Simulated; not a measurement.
# LiAuS2: structure types compared, part 2 of 4

Which of 2 starting structures gives the lowest energy for LiAuS2? Each is relaxed alike.

DFT PBE, scalar-relativistic, plane waves, PAW. The steps go on from the part before.

## (4) The relaxation (candidate A)


File input.yaml:

```yaml
crystal:
  lattice:
    - [1.8684401204, 1.0787444065, 5.8643021991]
    - [-1.8684401204, 1.0787444065, 5.8643021991]
    - [0.0, -2.157488813, 5.8643021991]
  atoms:
    - { symbol: Li, position: [0.5, 0.5, 0.5] }
    - { symbol: S, position: [0.2535364774, 0.2535364774, 0.2535364774] }
    - { symbol: S, position: [0.7464635226, 0.7464635226, 0.7464635226] }
    - { symbol: Au, position: [0.0, 0.0, 0.0] }
basis:
  ecutwfc: 420
kpoints:
  mp_grid: { grid: [12, 12, 12] }
hamiltonian:
  xc: pbe
scf:
  occupations: { method: gaussian, width: 0.1 }
output:
  forces: true
  stress: true
  eigenvalues: true
relax:
  adjacent_minimum: "off"
  f_tol: 0.01
  max_steps: 80
  cell: { stress_tol: 0.05 }
```

Run with:

```bash
> dft run input.yaml --threads 1 --pin off --max-ram 2560MiB --backend cpu --events-out ev --progress --plain --runs-dir out
```

Output:

```text
Warning: RAYON_NUM_THREADS=1 ignored (pool sized by the plan → 1); use --threads N
basis.fft_grid_basis auto: the FFT boxes are laid along the combinations [[1, 0, -1], [0, 1, -1], [0, 0, 1]] of the cell's own vectors, 3.737, 3.737 and 6.249 Å long. The dense box has 25×25×45 points. Along the cell's own vectors, as sized, it would have 45×45×45, 3.24 times as many. Of the 12 symmetry operations that the crystal satisfies within crystal.symmetry.tolerance (time reversal apart; of a slab, those that keep its plane) the dense box along the cell's own vectors carries 12, and the one as laid loses 8 of those. basis.fft_grid_basis: typed keeps the cell's own vectors: state it where this run's energies or levels are differenced outside the engine with another run's, or held beside a run that keeps those vectors.
Engine: dft, aarch64-unknown-linux-gnu
Pseudopotentials: kind: paw
Pseudopotential: Li, paw, valence charge 3, recommended cutoff 420 eV (normal), Li.paw
Pseudopotential: S, paw, valence charge 6, recommended cutoff 420 eV (normal), S.paw
Pseudopotential: Au, paw, valence charge 19, recommended cutoff 420 eV (normal), Au.paw
Functional definition: PBE
  parameter kappa = 0.804
  parameter beta = 0.06672455060314922
  exchange = pbe_x(kappa = kappa, mu = beta*pi^2/3)
  correlation = pbe_c(beta = beta)
Crystal: 4 atoms, lattice volume = 70.919 Å³
Basis set: ecut = 420 eV, 1399 PW (Γ), FFT grids on a1−a3, a2−a3, a3, exchange–correlation on 50×50×90 points (8 copies of the dense FFT grid, shifted against one another)
Bands: 21, of which v1, the nominal top of the filled ones, is band 17 counted from 1 (16 counted from 0)
Symmetry: 12 space group operations
Space group: R-3m (ITA 166), of the structure as read, at distance tolerance 4.1e-5 Å
k-points: 189 of 1728
Non-local potential: Li, projectors of the file, l = 0: 3, l = 1: 2, l = 2: 1
Non-local potential: S, projectors of the file, l = 0: 2, l = 1: 2, l = 2: 2
Non-local potential: Au, projectors of the file, l = 0: 3, l = 1: 2, l = 2: 2, l = 3: 1
PAW form: soft (Blöchl's): semilocal exchange-correlation on the pseudo side does not see the compensation charge
PAW one-centre angular grid: Li, 110 points (default); XC on 64 Gauss nodes
PAW one-centre angular grid: S, 110 points (default); XC on 64 Gauss nodes
PAW one-centre angular grid: Au, 590 points (default); XC on 64 Gauss nodes
Initial density: superposition of atomic densities (neutral atoms: chi_scale 0, normalization atom), corrected by the library's trained network
Initial wavefunctions: pseudopotential atomic-orbital guess
Functional: x = pbe(κ = 0.804, μ = 0.2195149727645171), c = pbe(β = 0.06672455060314922)
SCF iter   1: F=—  HF=-15159.206444 eV  |F-HF|=—  |Δ(HF+E_count)|=         —  Δρ=2.47e-3  dr2=5.73e-3  ethr=1.77e-3  ⟨swp⟩=5.1  Hψ=17830  notcnv=0
preconditioner: auto → Kerker (q_TF=auto, 2.414 Å⁻¹)  [metal: Δε(μ)=0.002 eV  Ē_g=9.134 eV  σ=0.100 eV  W_gap=0.01  n_scr=22 (ndim 8)  ℏωp=21.6 eV  f_vac=0.000  D(μ)=3.32/eV (n_scr^D=28)]
SCF iter   2: F=—  HF=-15159.206836 eV  |F-HF|=—  |Δ(HF+E_count)|=   3.92e-4  Δρ=1.17e-3  dr2=1.27e-3  ethr=1.68e-5  ⟨swp⟩=2.0  Hψ=6521  notcnv=0
SCF iter   3: F=—  HF=-15159.206727 eV  |F-HF|=—  |Δ(HF+E_count)|=   1.09e-4  Δρ=3.42e-4  dr2=1.38e-4  ethr=3.74e-6  ⟨swp⟩=2.4  Hψ=5846  notcnv=0
SCF iter   4: F=—  HF=-15159.206716 eV  |F-HF|=—  |Δ(HF+E_count)|=   1.02e-5  Δρ=1.41e-4  dr2=2.46e-5  ethr=4.07e-7  ⟨swp⟩=2.8  Hψ=6136  notcnv=0
SCF iter   5: F=—  HF=-15159.206712 eV  |F-HF|=—  |Δ(HF+E_count)|=   4.06e-6  Δρ=3.73e-5  dr2=1.02e-6  ethr=7.24e-8  ⟨swp⟩=2.7  Hψ=6270  notcnv=0
SCF iter   6: F=—  HF=-15159.206713 eV  |F-HF|=—  |Δ(HF+E_count)|=   5.44e-7  Δρ=1.05e-5  dr2=1.00e-7  ethr=3.01e-9  ⟨swp⟩=2.1  Hψ=5899  notcnv=0
SCF iter   7: F=-15159.206713 eV  HF=-15159.206713 eV  |F-HF|=3.47e-9  |Δ(HF+E_count)|=   7.60e-8  Δρ=2.58e-6  dr2=8.40e-9  ethr=2.94e-10  ⟨swp⟩=4.2  Hψ=13259  notcnv=0
SCF 1 converged in 7 iterations: F = -15159.206713 eV  dr2 = 8.40e-9
relax step   1: F+E_penalty+E_count = -15159.20671298 eV  Δ(F+E_penalty+E_count) = +0.000e0 eV  max|allowed force component| = 1.015e-2 eV/Å  Δτ_max = 0.0000 Å  P = -0.160 GPa  Ω = 70.919 Å³  (7 SCF iters, dr2 threshold 1.00e-7 eV, accepted)
Crystal: 4 atoms, lattice volume = 70.781 Å³
Initial density: handed on by an earlier stage of this run
Initial wavefunctions: those handed on with the density
iter 1 solved again at ethr=4.28e-7 eV; its pass at ethr=3.10e-3 eV (dr2=1.46e-4 eV) is discarded
SCF iter   1: F=—  HF=-15159.207106 eV  |F-HF|=—  |Δ(HF+E_count)|=         —  Δρ=2.76e-4  dr2=8.86e-5  ethr=4.28e-7  ⟨swp⟩=2.3  Hψ=20259  notcnv=0
preconditioner: auto → Kerker (q_TF=auto, 2.414 Å⁻¹)  [metal: Δε(μ)=0.007 eV  Ē_g=9.141 eV  σ=0.100 eV  W_gap=0.04  n_scr=22 (ndim 8)  ℏωp=21.6 eV  f_vac=0.000  D(μ)=3.31/eV (n_scr^D=28)]
SCF iter   2: F=—  HF=-15159.207094 eV  |F-HF|=—  |Δ(HF+E_count)|=   1.23e-5  Δρ=1.23e-4  dr2=1.32e-5  ethr=2.61e-7  ⟨swp⟩=2.3  Hψ=5211  notcnv=0
SCF iter   3: F=—  HF=-15159.207093 eV  |F-HF|=—  |Δ(HF+E_count)|=   1.02e-6  Δρ=5.09e-5  dr2=3.42e-6  ethr=3.87e-8  ⟨swp⟩=1.8  Hψ=6118  notcnv=0
SCF iter   4: F=—  HF=-15159.207093 eV  |F-HF|=—  |Δ(HF+E_count)|=   3.45e-8  Δρ=1.65e-5  dr2=3.22e-7  ethr=1.01e-8  ⟨swp⟩=2.1  Hψ=4769  notcnv=0
SCF iter   5: F=-15159.207093 eV  HF=-15159.207093 eV  |F-HF|=8.55e-9  |Δ(HF+E_count)|=   3.82e-9  Δρ=5.43e-6  dr2=2.32e-8  ethr=4.88e-10  ⟨swp⟩=4.8  Hψ=15458  notcnv=0
SCF 2 converged in 5 iterations: F = -15159.207093 eV  dr2 = 2.32e-8
relax step   2: F+E_penalty+E_count = -15159.20709269 eV  Δ(F+E_penalty+E_count) = -3.797e-4 eV  max|allowed force component| = 5.670e-3 eV/Å  Δτ_max = 0.0005 Å  P = +0.029 GPa  Ω = 70.781 Å³  energy of the carried Pulay correction = +1.600e-5 eV  (5 SCF iters, dr2 threshold 1.66e-7 eV, accepted)
Crystal: 4 atoms, lattice volume = 70.838 Å³
Basis set: ecut = 420 eV, 1405 PW (Γ), FFT grids on a1−a3, a2−a3, a3, exchange–correlation on 50×50×90 points (8 copies of the dense FFT grid, shifted against one another)
iter 1 solved again at ethr=1.47e-7 eV; its pass at ethr=3.10e-3 eV (dr2=5.01e-5 eV) is discarded
SCF iter   1: F=—  HF=-15159.207174 eV  |F-HF|=—  |Δ(HF+E_count)|=         —  Δρ=1.43e-4  dr2=3.77e-5  ethr=1.47e-7  ⟨swp⟩=2.5  Hψ=20367  notcnv=0
preconditioner: auto → Kerker (q_TF=auto, 2.414 Å⁻¹)  [metal: Δε(μ)=0.010 eV  Ē_g=9.145 eV  σ=0.100 eV  W_gap=0.05  n_scr=22 (ndim 8)  ℏωp=21.6 eV  f_vac=0.000  D(μ)=3.28/eV (n_scr^D=28)]
SCF iter   2: F=—  HF=-15159.207178 eV  |F-HF|=—  |Δ(HF+E_count)|=   3.94e-6  Δρ=8.43e-5  dr2=1.53e-5  ethr=1.11e-7  ⟨swp⟩=1.0  Hψ=3969  notcnv=0
SCF iter   3: F=—  HF=-15159.207168 eV  |F-HF|=—  |Δ(HF+E_count)|=   1.03e-5  Δρ=3.08e-5  dr2=2.81e-6  ethr=4.49e-8  ⟨swp⟩=2.2  Hψ=4949  notcnv=0
SCF iter   4: F=—  HF=-15159.207167 eV  |F-HF|=—  |Δ(HF+E_count)|=   5.62e-7  Δρ=1.60e-5  dr2=3.77e-7  ethr=8.28e-9  ⟨swp⟩=2.0  Hψ=4963  notcnv=0
SCF iter   5: F=-15159.207167 eV  HF=-15159.207167 eV  |F-HF|=2.29e-9  |Δ(HF+E_count)|=   5.47e-8  Δρ=5.50e-6  dr2=1.68e-8  ethr=6.36e-11  ⟨swp⟩=3.1  Hψ=17290  notcnv=0
SCF 3 converged in 5 iterations: F = -15159.207167 eV  dr2 = 1.68e-8
relax step   3: F+E_penalty+E_count = -15159.20716728 eV  Δ(F+E_penalty+E_count) = -7.460e-5 eV  max|allowed force component| = 5.357e-3 eV/Å  Δτ_max = 0.0018 Å  P = +0.032 GPa  Ω = 70.838 Å³  energy of the carried Pulay correction = +9.382e-6 eV  (5 SCF iters, dr2 threshold 2.16e-8 eV, accepted)
Initial wavefunctions: pseudopotential atomic-orbital guess (no wavefunctions were taken with the density)
iter 1 solved again at ethr=1.65e-7 eV; its pass at ethr=3.10e-3 eV (dr2=5.63e-5 eV) is discarded
SCF iter   1: F=—  HF=-15159.207149 eV  |F-HF|=—  |Δ(HF+E_count)|=         —  Δρ=2.79e-5  dr2=4.04e-8  ethr=1.65e-7  ⟨swp⟩=3.0  Hψ=27483  notcnv=0
preconditioner: auto → Kerker (q_TF=auto, 2.414 Å⁻¹)  [metal: Δε(μ)=0.010 eV  Ē_g=9.143 eV  σ=0.100 eV  W_gap=0.06  n_scr=22 (ndim 8)  ℏωp=21.6 eV  f_vac=0.000  D(μ)=3.28/eV (n_scr^D=28)]
SCF iter   2: F=—  HF=-15159.207156 eV  |F-HF|=—  |Δ(HF+E_count)|=   6.45e-6  Δρ=1.41e-5  dr2=9.99e-9  ethr=1.19e-10  ⟨swp⟩=2.1  Hψ=6544  notcnv=0
SCF iter   3: F=—  HF=-15159.207157 eV  |F-HF|=—  |Δ(HF+E_count)|=   1.62e-6  Δρ=2.11e-6  dr2=1.20e-9  ethr=2.94e-11  ⟨swp⟩=2.2  Hψ=5890  notcnv=0
SCF iter   4: F=—  HF=-15159.207157 eV  |F-HF|=—  |Δ(HF+E_count)|=   2.22e-8  Δρ=6.56e-7  dr2=2.10e-10  ethr=3.52e-12  ⟨swp⟩=2.2  Hψ=6121  notcnv=0
SCF iter   5: F=—  HF=-15159.207157 eV  |F-HF|=—  |Δ(HF+E_count)|=   2.05e-9  Δρ=1.51e-7  dr2=4.41e-11  ethr=1.00e-12  ⟨swp⟩=4.2  Hψ=13874  notcnv=0
SCF iter   6: F=-15159.207157 eV  HF=-15159.207157 eV  |F-HF|=1.82e-12  |Δ(HF+E_count)|=  1.09e-11  Δρ=8.20e-8  dr2=1.28e-11  ethr=1.00e-12  ⟨swp⟩=4.0  Hψ=11684  notcnv=0
SCF 4 converged in 6 iterations: F = -15159.207157 eV  dr2 = 1.28e-11
relax step   4: F+E_penalty+E_count = -15159.20715723 eV  Δ(F+E_penalty+E_count) = +1.005e-5 eV  max|allowed force component| = 5.360e-3 eV/Å  Δτ_max = 0.0000 Å  P = +0.032 GPa  Ω = 70.838 Å³  stress off target by 3.95e-2 GPa  SCF on the basis re-selected at this cell (its energy is not comparable with the rows above)  (6 SCF iters)
basis re-selected at this cell: Δ(F+E_penalty+E_count) = +1.005e-5 eV, ΔP = +0.000 GPa vs the last step (what re-selecting the basis moved, of the pressure what is left beyond the Pulay correction that the steps carried, after the strain that the cell walked since its last selection, with what the two solves' SCF thresholds leave and, on support functions, any second-order correction that the steps lacked; it is no measure of the basis error at this ecutwfc). This SCF's stress stands 3.95e-2 GPa from its target on what of the cell is left free (relax.cell.stress_tol is 5.00e-2 GPa) and its largest allowed force component is 5.36e-3 eV/Å (relax.f_tol is 1.00e-2 eV/Å): within both
SCF converged after 6 iterations
Free energy (F): -15159.207157 eV
Harris-Foulkes:  -15159.207157 eV  (|F-HF|=1.82e-12)
Internal energy: -15159.190774 eV  (E = F + TS)
E sigma→0 (E₀):  -15159.198966 eV
Entropy (-TS):   -0.016383 eV (-4.096 meV/atom)
Fermi energy:    8.687133 eV
--- Per-component energies (eV) ---
  E_band       = -475.261058
  E_kinetic    = 836.165619
  E_local      = -3547.218788  (includes V_loc(G=0)·N_el)
  E_nonlocal   = 98.191364
  E_hartree    = 1491.386883
  E_xc         = -431.573641
  E_vxc        = -462.150199  (∫ρ·V_xc dr)
  E_paw        = -10927.567674  (= ΣΔE_a)
  E_vpaw       = -383.024137  (= ΣTr[D̂ρ^β])
  E_aug_tail   = 0.001400  (compensation charges beyond the density's cutoff)
  E_ewald      = -2678.575937
  E_smearing   = -0.016383  (= −TS)
  E_closure    = -0.000000  (closes the sum)
  Σ components = -15159.207157   (vs F -15159.207157, Δ=0.00e0)
--- Forces (eV/Å), atoms counted from 1 ---
  atom   1  Li     0.00000000     0.00000000     0.00000000
  atom   2  S      0.00000000    -0.00000000     0.00535991
  atom   3  S     -0.00000000     0.00000000    -0.00535991
  atom   4  Au     0.00000000     0.00000000     0.00000000
  max |Σ_I F_I| component: 9.25e-18 eV/Å
--- Stress (GPa, compression-positive) ---
        0.027763      -0.000000       0.000000
       -0.000000       0.027763      -0.000000
        0.000000      -0.000000       0.039549
  P = ⅓ Tr σ = 0.0317 GPa (0.317 kbar)
--- Band table (eV; the first three rows and the last of 189) ---
  k-point 0: bands = ["-97.0741", "-48.5176", "-48.5176", "-48.4758", "-37.0597", "-5.2226", "-3.7302", "2.3799", "3.0106", "3.0106", "4.5196", "4.5196", "5.5249", "7.4586", "7.4586", "7.7240", "9.2289", "9.2289", "11.5310", "12.5419", "14.8712"]
  k-point 1: bands = ["-97.0741", "-48.5180", "-48.5177", "-48.4757", "-37.0596", "-5.1585", "-3.7307", "2.4588", "3.0138", "3.0421", "4.4608", "4.4919", "5.4592", "7.2243", "7.4549", "7.6971", "8.8988", "9.1321", "11.8446", "12.9387", "14.8207"]
  k-point 2: bands = ["-97.0740", "-48.5191", "-48.5180", "-48.4756", "-37.0594", "-4.9748", "-3.7325", "2.6602", "3.0665", "3.1195", "4.2413", "4.4439", "5.2752", "6.7606", "7.3787", "7.3962", "8.5504", "8.9247", "12.4237", "13.5264", "15.0711"]
  k-point 188: bands = ["-97.0741", "-48.5176", "-48.5176", "-48.4758", "-37.0597", "-4.9835", "-4.1240", "3.0282", "3.0282", "3.1384", "4.5206", "4.5206", "5.8126", "6.0003", "7.3097", "7.3097", "9.3235", "9.3235", "12.7891", "13.3777", "16.1114"]
--- Relaxed structure (3 steps of the walk, 3 accepted, 1 SCFs on fresh bases) ---
  F+E_penalty+E_count = -15159.20715723 eV   max|allowed force component| = 5.360e-3 eV/Å   (the final SCF, on the basis selected at the relaxed cell)
  cell:  # Å, volume = 70.8382 Å³
    - [1.8625572194589801, 1.0753479120357232, 5.894646290006143]
    - [-1.8625572194589801, 1.0753479120357232, 5.894646290006143]
    - [1.0148057341628876e-33, -2.1506958240714464, 5.894646290006143]
  atoms:
    - { symbol: Li, position: [0.5, 0.5, 0.5] }
    - { symbol: S, position: [0.25367092895515, 0.25367092895515, 0.25367092895515] }
    - { symbol: S, position: [0.74632907104485, 0.74632907104485, 0.74632907104485] }
    - { symbol: Au, position: [6.162723404965375e-21, 6.162723404965383e-21, 6.162723404965376e-21] }
```

Wall time 63 s (1 thread of Arm Neoverse V1, shared host); peak memory 0.51 GiB.

The steps of the relaxation:

| step | E - E(step 1) (eV/cell) | largest force component (eV/Å) | pressure (GPa) | volume (Å³) |
| --- | --- | --- | --- | --- |
| 1 | 0.0000 | 0.0101 | -0.16 | 70.92 |
| 2 | -0.0004 | 0.0057 | 0.03 | 70.78 |
| 3 | -0.0005 | 0.0054 | 0.03 | 70.84 |
| 4 | -0.0004 | 0.0054 | 0.03 | 70.84 |

Step 1 is the start. Step 4 repeats the geometry before it on a plane-wave basis chosen anew for that cell, so its energy need not be comparable with the rows above.

Lengths and angles in the start's conventional setting:

|  | before | after | change |
| --- | --- | --- | --- |
| a (Å) | 3.737 | 3.725 | -0.3 % |
| b (Å) | 3.737 | 3.725 | -0.3 % |
| c (Å) | 17.593 | 17.684 | +0.5 % |
| volume (Å³/atom) | 17.73 | 17.71 | -0.1 % |
| shortest distance (Å) | 2.574 | 2.571 | -0.1 % |
| space group (0.01 Å) | R-3m | R-3m | same |

Forces and stress were held to the start's 12 operations: a distortion of lower symmetry was not tested.

## (5) Variant: mp_grid.shift [0.5, 0.5, 0.5]

File input.yaml:

```yaml
crystal:
  lattice:
    - [1.8625572195, 1.075347912, 5.89464629]
    - [-1.8625572195, 1.075347912, 5.89464629]
    - [0.0, -2.1506958241, 5.89464629]
  atoms:
    - { symbol: Li, position: [0.5, 0.5, 0.5] }
    - { symbol: S, position: [0.253670929, 0.253670929, 0.253670929] }
    - { symbol: S, position: [0.746329071, 0.746329071, 0.746329071] }
    - { symbol: Au, position: [0.0, 0.0, 0.0] }
basis:
  ecutwfc: 420
kpoints:
  mp_grid: { grid: [12, 12, 12], shift: [0.5, 0.5, 0.5] }
hamiltonian:
  xc: pbe
scf:
  occupations: { method: gaussian, width: 0.1 }
output:
  forces: true
  eigenvalues: true
  stress: true
```

Run with:

```bash
> dft run input.yaml --threads 1 --pin off --max-ram 2560MiB --backend cpu --events-out ev --progress --plain --runs-dir out
```

Output, shortened:

```text
Warning: RAYON_NUM_THREADS=1 ignored (pool sized by the plan → 1); use --threads N
[...]
[... 5 set-up lines as earlier in the session ...]
[...]
Crystal: 4 atoms, lattice volume = 70.838 Å³
[...]
--- Stress (GPa, compression-positive) ---
        0.028090      -0.000000      -0.000000
       -0.000000       0.028090      -0.000000
       -0.000000      -0.000000       0.045575
  P = ⅓ Tr σ = 0.0339 GPa (0.339 kbar)
--- Band table (eV; the first three rows and the last of 182) ---
  k-point 0: bands = ["-97.0743", "-48.5178", "-48.5178", "-48.4761", "-37.0600", "-5.2194", "-3.7359", "2.3910", "3.0109", "3.0109", "4.5195", "4.5195", "5.5252", "7.4560", "7.4560", "7.6966", "9.2307", "9.2307", "11.5564", "12.5536", "14.8839"]
[...]
```

Wall time 13 s (1 thread of Arm Neoverse V1, shared host); peak memory 0.47 GiB.

```csv
run,ending,energy change,pressure (GPa),gap (eV),force (eV/Å),cycles,time
step 4,converged,0,0.0,0.00,0.01,-,63 s
variant,converged,+0.1 meV/atom,0.0,0.00,0.01,7,13 s
```

Changing the k-point mesh hardly moves the energy: +0.1 meV/atom.

## (6) Candidate B: CsGdS2 type (P6_3/mmc, No. 194)

The structure is hexagonal, space group P6_3/mmc (No. 194). Conventional cell: a = 3.508 Å, b = 3.508 Å, c = 13.653 Å, α = 90.00°, β = 90.00°, γ = 120.00°. Li (site symmetry -6m2) has 6 S at 2.88 Å in its first shell of neighbours. S (site symmetry 3m) is surrounded by 3 Au at 2.44 Å and 3 Li at 2.88 Å. Around Au (site symmetry -3m) lie 6 S at 2.44 Å.

```cif
data_structure
_symmetry_space_group_name_H-M 'P 1'
_symmetry_Int_Tables_number 1
_cell_length_a 3.5082
_cell_length_b 3.5082
_cell_length_c 13.6532
_cell_angle_alpha 90.000
_cell_angle_beta 90.000
_cell_angle_gamma 120.000
_cell_volume 145.52
loop_
_atom_site_label
_atom_site_type_symbol
_atom_site_fract_x
_atom_site_fract_y
_atom_site_fract_z
_atom_site_occupancy
Li1 Li 0.33333 0.66667 0.25000 1
Li2 Li 0.66667 0.33333 0.75000 1
S1 S 0.33333 0.66667 0.59960 1
S2 S 0.66667 0.33333 0.09960 1
S3 S 0.33333 0.66667 0.90040 1
S4 S 0.66667 0.33333 0.40040 1
Au1 Au 0.00000 0.00000 0.00000 1
Au2 Au 0.00000 0.00000 0.50000 1
```

## (7) Quick check of gap, pressure and forces (candidate B)

File input.yaml:

```yaml
crystal:
  lattice:
    - [3.5082144918, 0.0, 0.0]
    - [-1.7541072459, 3.0382028718, 0.0]
    - [0.0, 0.0, 13.6531675748]
  atoms:
    - { symbol: Li, position: [0.3333333333, 0.6666666667, 0.25] }
    - { symbol: Li, position: [0.6666666667, 0.3333333333, 0.75] }
    - { symbol: S, position: [0.3333333333, 0.6666666667, 0.5996] }
    - { symbol: S, position: [0.6666666667, 0.3333333333, 0.0996] }
    - { symbol: S, position: [0.3333333333, 0.6666666667, 0.9004] }
    - { symbol: S, position: [0.6666666667, 0.3333333333, 0.4004] }
    - { symbol: Au, position: [0.0, 0.0, 0.0] }
    - { symbol: Au, position: [0.0, 0.0, 0.5] }
basis:
  ecutwfc: 420
kpoints:
  mp_grid: { grid: [6, 6, 2] }
hamiltonian:
  xc: pbe
scf:
  occupations: { method: gaussian, width: 0.1 }
  lower_state_search: "off"
output:
  forces: true
  stress: true
  eigenvalues: true
```

Run with:

```bash
> dft run input.yaml --threads 1 --pin off --max-ram 2560MiB --backend cpu --events-out ev --progress --plain --runs-dir out
```

Output, shortened:

```text
[...]
SCF converged after 8 iterations
Free energy (F): -30317.191507 eV
[...]
E sigma→0 (E₀):  -30317.177217 eV
Entropy (-TS):   -0.028581 eV (-3.573 meV/atom)
Fermi energy:    8.927903 eV
[...]
--- Forces (eV/Å), atoms counted from 1 ---
  atom   1  Li     0.00000000    -0.00000000     0.00000000
  atom   2  Li    -0.00000000     0.00000000     0.00000000
  atom   3  S     -0.00000000    -0.00000000     1.81483031
[...]
  atom   5  S     -0.00000000    -0.00000000    -1.81483031
  atom   6  S      0.00000000     0.00000000    -1.81483031
  atom   7  Au    -0.00000000     0.00000000     0.00000000
  atom   8  Au    -0.00000000    -0.00000000     0.00000000
[...]
--- Stress (GPa, compression-positive) ---
       11.299071      -0.000000      -0.000000
       -0.000000      11.299071      -0.000000
       -0.000000      -0.000000       3.709989
  P = ⅓ Tr σ = 8.7694 GPa (87.694 kbar)
--- Band table (eV; the first three rows and the last of 14) ---
[...]
```

Wall time 5.6 s (1 thread of Arm Neoverse V1, shared host); peak memory 0.4 GiB.

The probe gives pressure 8.8 GPa, largest force 1.81 eV/Å, gap on this mesh none (metal). Stress or forces are large, so a loose relaxation on a coarse mesh comes first.

[end of part 2 of 4]
